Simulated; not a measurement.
# PbO: one candidate of a structure search, part 4 of 4

Aim: relax a trial structure of PbO and see where it ends.

DFT PBE, scalar-relativistic, plane waves, PAW.

### 7 Variant: occupations.method methfessel_paxton, occupations.width 0.005

The input, input.yaml:

```yaml
crystal:
  lattice:
    - [-5.8209790691, 5.8209790691, 1.9616016107]
    - [5.8209790691, -5.8209790691, 1.9616016107]
    - [5.8209790691, 5.8209790691, -1.9616016107]
  atoms:
    - { symbol: Pb, position: [0.2533982228, 0.125, 0.6283982228] }
    - { symbol: Pb, position: [0.4966017772, 0.625, 0.3716017772] }
    - { symbol: Pb, position: [0.875, 0.5033982228, 0.1283982228] }
    - { symbol: Pb, position: [0.375, 0.7466017772, 0.8716017772] }
    - { symbol: O, position: [0.875, 0.7680687852, 0.3930687852] }
    - { symbol: O, position: [0.375, 0.4819312148, 0.6069312148] }
    - { symbol: O, position: [0.2319312148, 0.625, 0.1069312148] }
    - { symbol: O, position: [0.5180687852, 0.125, 0.8930687852] }
basis:
  ecutwfc: 420
kpoints:
  mp_grid: { grid: [8, 8, 8] }
hamiltonian:
  xc: pbe
scf:
  occupations: { method: methfessel_paxton, width: 0.005 }
output:
  forces: true
  eigenvalues: true
  stress: true
```

Command:

```bash
> dft run input.yaml --threads 1 --pin off --max-ram 2560MiB --backend cpu --events-out ev --progress --plain --runs-dir out
```

Log:

```text
Warning: RAYON_NUM_THREADS=1 ignored (pool sized by the plan → 1); use --threads N
basis.fft_grid_basis auto: the FFT boxes are laid along the combinations [[1, 1, 0], [0, 1, 0], [0, 0, 1]] of the cell's own vectors, 3.923, 8.463 and 8.463 Å long. The dense box has 27×60×60 points. Along the cell's own vectors, as sized, it would have 60×60×60, 2.22 times as many. Of the 8 symmetry operations that the crystal satisfies within crystal.symmetry.tolerance (time reversal apart; of a slab, those that keep its plane) the dense box along the cell's own vectors carries 8, and the one as laid loses 7 of those. basis.fft_grid_basis: typed keeps the cell's own vectors: state it where this run's energies or levels are differenced outside the engine with another run's, or held beside a run that keeps those vectors.
Engine: dft, aarch64-unknown-linux-gnu
Pseudopotentials: kind: paw
Pseudopotential: Pb, paw, valence charge 14, recommended cutoff 420 eV (normal), Pb.paw
Pseudopotential: O, paw, valence charge 6, recommended cutoff 420 eV (normal), O.paw
Functional definition: PBE
  parameter kappa = 0.804
  parameter beta = 0.06672455060314922
  exchange = pbe_x(kappa = kappa, mu = beta*pi^2/3)
  correlation = pbe_c(beta = beta)
Crystal: 8 atoms, lattice volume = 265.866 Å³
Basis set: ecut = 420 eV, 5239 PW (Γ), FFT grids on a1+a2, a2, a3, exchange–correlation on 54×120×120 points (8 copies of the dense FFT grid, shifted against one another)
Bands: 48, of which v1, the nominal top of the filled ones, is band 40 counted from 1 (39 counted from 0)
Symmetry: 8 space group operations
Space group: I-42d (ITA 122), of the structure as read, at distance tolerance 6.4e-5 Å
k-points: 59 of 512 (time reversal used)
Non-local potential: Pb, projectors of the file, l = 0: 2, l = 1: 2, l = 2: 2, l = 3: 2
Non-local potential: O, projectors of the file, l = 0: 2, l = 1: 2, l = 2: 1
PAW form: soft (Blöchl's): semilocal exchange-correlation on the pseudo side does not see the compensation charge
PAW one-centre angular grid: Pb, 590 points (default); XC on 64 Gauss nodes
PAW one-centre angular grid: O, 110 points (default); XC on 64 Gauss nodes
Initial density: superposition of atomic densities (neutral atoms: chi_scale 0, normalization atom), corrected by the library's trained network
Initial wavefunctions: pseudopotential atomic-orbital guess
Functional: x = pbe(κ = 0.804, μ = 0.2195149727645171), c = pbe(β = 0.06672455060314922)
SCF iter   1: F=—  HF=-49890.892478 eV  |F-HF|=—  |Δ(HF+E_count)|=         —  Δρ=4.96e-3  dr2=6.81e-2  ethr=1.77e-3  ⟨swp⟩=7.7  Hψ=12551  notcnv=0
preconditioner: auto → Resta (q_TF=auto, 2.233 Å⁻¹)  ε∞=3.1  [insulator: Δε(μ)=1.856 eV  Ē_g=14.118 eV  σ=0.005 eV  W_gap=1.00  n_scr=48 (ndim 8)  ℏωp=20.4 eV  f_vac=0.302  D(μ)=0.00/eV (n_scr^D=0)  ε∞_Penn≈3.1]
SCF iter   2: F=—  HF=-49890.887655 eV  |F-HF|=—  |Δ(HF+E_count)|=   4.82e-3  S|Δr|=    0.00e0  Δρ=3.55e-3  dr2=2.21e-2  ethr=8.51e-5  ⟨swp⟩=2.8  Hψ=5543  notcnv=0  defer=201
SCF iter   3: F=—  HF=-49890.884678 eV  |F-HF|=—  |Δ(HF+E_count)|=   2.98e-3  S|Δr|=    0.00e0  Δρ=1.14e-3  dr2=2.45e-3  ethr=2.76e-5  ⟨swp⟩=2.0  Hψ=3646  notcnv=0  defer=142
automatic band count: iteration 3 solves 47 bands in place of 48: the levels show a gap, and the empty bands left out lie too high to hold charge; the band table lists the bands solved (type scf.n_extra_bands for more)
SCF iter   4: F=—  HF=-49890.886663 eV  |F-HF|=—  |Δ(HF+E_count)|=   1.98e-3  S|Δr|=    0.00e0  Δρ=1.60e-4  dr2=1.35e-4  ethr=3.07e-6  ⟨swp⟩=3.1  Hψ=4049  notcnv=0  defer=142
SCF iter   5: F=—  HF=-49890.886981 eV  |F-HF|=—  |Δ(HF+E_count)|=   3.18e-4  S|Δr|=    0.00e0  Δρ=5.34e-5  dr2=1.57e-5  ethr=1.69e-7  ⟨swp⟩=2.6  Hψ=3935  notcnv=0  defer=142
SCF iter   6: F=—  HF=-49890.886865 eV  |F-HF|=—  |Δ(HF+E_count)|=   1.16e-4  S|Δr|=    0.00e0  Δρ=1.73e-5  dr2=9.71e-7  ethr=1.96e-8  ⟨swp⟩=2.8  Hψ=5069  notcnv=0  defer=142
SCF iter   7: F=—  HF=-49890.886866 eV  |F-HF|=—  |Δ(HF+E_count)|=   8.34e-7  S|Δr|=    0.00e0  Δρ=4.90e-6  dr2=1.01e-7  ethr=1.25e-10  ⟨swp⟩=9.8  Hψ=13254  notcnv=0
SCF iter   8: F=-49890.886866 eV  HF=-49890.886866 eV  |F-HF|=3.35e-10  |Δ(HF+E_count)|=   4.37e-8  S|Δr|=    0.00e0  Δρ=1.16e-6  dr2=5.00e-9  ethr=1.25e-10  ⟨swp⟩=5.1  Hψ=9971  notcnv=0
SCF 1 converged in 8 iterations: F = -49890.886866 eV  dr2 = 5.00e-9
SCF converged after 8 iterations
Stability not checked: this state was not tested for a lower state beside it, because cold or Methfessel-Paxton smearing, or corrected tetrahedra, fill the levels in a way that the test cannot read (fill_not_monotonic; see scf.lower_state_search)
Free energy (F): -49890.886866 eV
Harris-Foulkes:  -49890.886866 eV  (|F-HF|=3.35e-10)
Internal energy: -49890.886866 eV  (E = F + TS)
E sigma→0 (E₀):  -49890.886866 eV
Fermi energy:    3.898800 eV
Step filling:    the computed levels leave a gap of 1.7728 eV = 354.6 smearing widths at the electron count; against every level under it full and every level over it empty, smearing changes F+E_penalty+E_count by +0.00e0 meV and its σ→0 estimate by +0.00e0 meV
--- Per-component energies (eV) ---
  E_band       = -610.726759
  E_kinetic    = 1843.164639
  E_local      = -9125.515646  (includes V_loc(G=0)·N_el)
  E_nonlocal   = 1594.677717
  E_hartree    = 3726.586839
  E_xc         = -1174.089232
  E_vxc        = -899.951673  (∫ρ·V_xc dr)
  E_paw        = -42251.316703  (= ΣΔE_a)
  E_vpaw       = -1476.288007  (= ΣTr[D̂ρ^β])
  E_aug_tail   = 0.009622  (compensation charges beyond the density's cutoff)
  E_ewald      = -4504.404102
  E_smearing   = -0.000000  (= −TS)
  E_closure    = -0.000000  (closes the sum)
  Σ components = -49890.886866   (vs F -49890.886866, Δ=0.00e0)
--- Forces (eV/Å), atoms counted from 1 ---
  atom   1  Pb    -0.00000000     0.00069341    -0.00000000
  atom   2  Pb    -0.00000000    -0.00069341     0.00000000
  atom   3  Pb     0.00069341    -0.00000000     0.00000000
  atom   4  Pb    -0.00069341    -0.00000000    -0.00000000
  atom   5  O      0.00192870     0.00000000     0.00000000
  atom   6  O     -0.00192870     0.00000000     0.00000000
  atom   7  O     -0.00000000    -0.00192870     0.00000000
  atom   8  O     -0.00000000     0.00192870    -0.00000000
  max |Σ_I F_I| component: 1.95e-17 eV/Å
--- Stress (GPa, compression-positive) ---
        0.020918       0.000000      -0.000000
        0.000000       0.020918      -0.000000
       -0.000000      -0.000000       0.003005
  P = ⅓ Tr σ = 0.0149 GPa (0.149 kbar)
--- Band table (eV; the first three rows and the last of 59) ---
  k-point 0: bands = ["-14.3566", "-14.3566", "-14.2284", "-14.1397", "-12.9734", "-12.9734", "-12.9049", "-12.9037", "-12.8820", "-12.8820", "-12.8606", "-12.8606", "-12.7946", "-12.7921", "-12.6954", "-12.6892", "-12.6474", "-12.6303", "-12.6155", "-12.6155", "-12.4407", "-12.4033", "-11.1782", "-11.1782", "-4.4618", "-4.4618", "-3.6911", "-3.1282", "0.1785", "0.3413", "0.6181", "1.2196", "1.2196", "1.7717", "1.7717", "2.2044", "2.2542", "2.3772", "2.9328", "2.9328", "5.2171", "5.2171", "5.5194", "6.1963", "7.3474", "7.9356", "8.4684"]
  k-point 1: bands = ["-14.3569", "-14.3568", "-14.2248", "-14.1430", "-12.9734", "-12.9734", "-12.9048", "-12.9038", "-12.8820", "-12.8820", "-12.8606", "-12.8606", "-12.7945", "-12.7922", "-12.6952", "-12.6895", "-12.6463", "-12.6303", "-12.6161", "-12.6159", "-12.4392", "-12.4047", "-11.1782", "-11.1782", "-4.4653", "-4.4643", "-3.6684", "-3.1498", "0.1958", "0.3720", "0.6022", "1.1849", "1.2517", "1.7458", "1.7849", "2.2065", "2.2526", "2.3792", "2.9027", "2.9292", "5.1285", "5.1805", "5.6442", "6.2893", "7.2821", "7.9174", "8.4683"]
  k-point 2: bands = ["-14.3578", "-14.3574", "-14.2145", "-14.1522", "-12.9735", "-12.9735", "-12.9047", "-12.9038", "-12.8819", "-12.8819", "-12.8606", "-12.8606", "-12.7942", "-12.7924", "-12.6946", "-12.6902", "-12.6433", "-12.6304", "-12.6177", "-12.6169", "-12.4349", "-12.4085", "-11.1784", "-11.1784", "-4.4732", "-4.4707", "-3.6051", "-3.2108", "0.2450", "0.4603", "0.5564", "1.0840", "1.3369", "1.6877", "1.8290", "2.2126", "2.2457", "2.3464", "2.8521", "2.9176", "5.0111", "5.0927", "5.8808", "6.5387", "7.0820", "7.8920", "8.3841"]
  k-point 58: bands = ["-14.3565", "-14.3565", "-14.1850", "-14.1850", "-12.9736", "-12.9736", "-12.9042", "-12.9042", "-12.8819", "-12.8819", "-12.8608", "-12.8608", "-12.7932", "-12.7932", "-12.6924", "-12.6924", "-12.6377", "-12.6377", "-12.6148", "-12.6148", "-12.4221", "-12.4221", "-11.1795", "-11.1795", "-4.4675", "-4.4675", "-3.4369", "-3.4369", "0.4211", "0.4211", "1.1508", "1.1508", "1.2718", "1.2718", "1.8351", "1.8351", "2.2317", "2.2317", "2.9527", "2.9527", "4.7852", "4.7852", "6.6879", "6.6879", "7.5182", "7.5182", "7.7914"]
```

Wall time 77 s (1 thread of Arm Neoverse V1, shared host); peak memory 0.74 GiB.

| run | ending | energy change | pressure (GPa) | gap (eV) | force (eV/Å) | cycles | time |
| --- | --- | --- | --- | --- | --- | --- | --- |
| step 6 | converged | 0 | 0.0 | 1.77 | 0.00 | - | 3.1 min |
| variant | converged | 0.0 meV/atom (σ→0) | 0.0 | 1.77 | 0.00 | 8 | 77 s |

The changed input (smearing) leaves the energy the same to the digits printed.

### 8 Outcome

What follows sums up all 4 parts. Changes of volume or cell count from the first structure of part 1.

| quantity | value |
| --- | --- |
| symmetry at the end (tolerance 0.02 Å) | space group I-42d (No. 122) |
| conventional cell | a = 11.642 Å, b = 11.642 Å, c = 3.923 Å, α = 90.00°, β = 90.00°, γ = 90.00° |
| volume | 33.23 Å³/atom |
| energy over the elements (uncorrected; H, N, O, F and Cl as molecules) | -0.67 eV/atom |
| gap on the mesh | 1.77 eV |

The space group I-42d (No. 122) is kept, and the volume per atom grows by 55.9 % from the first guess. A negative formation energy is needed for stability but isn't enough; other structures and compounds were not set against it here. No finished test with a distortion of lower symmetry is shown, so the end may be a saddle point. These runs have no spin-orbit coupling; with Pb it would split and shift bands.
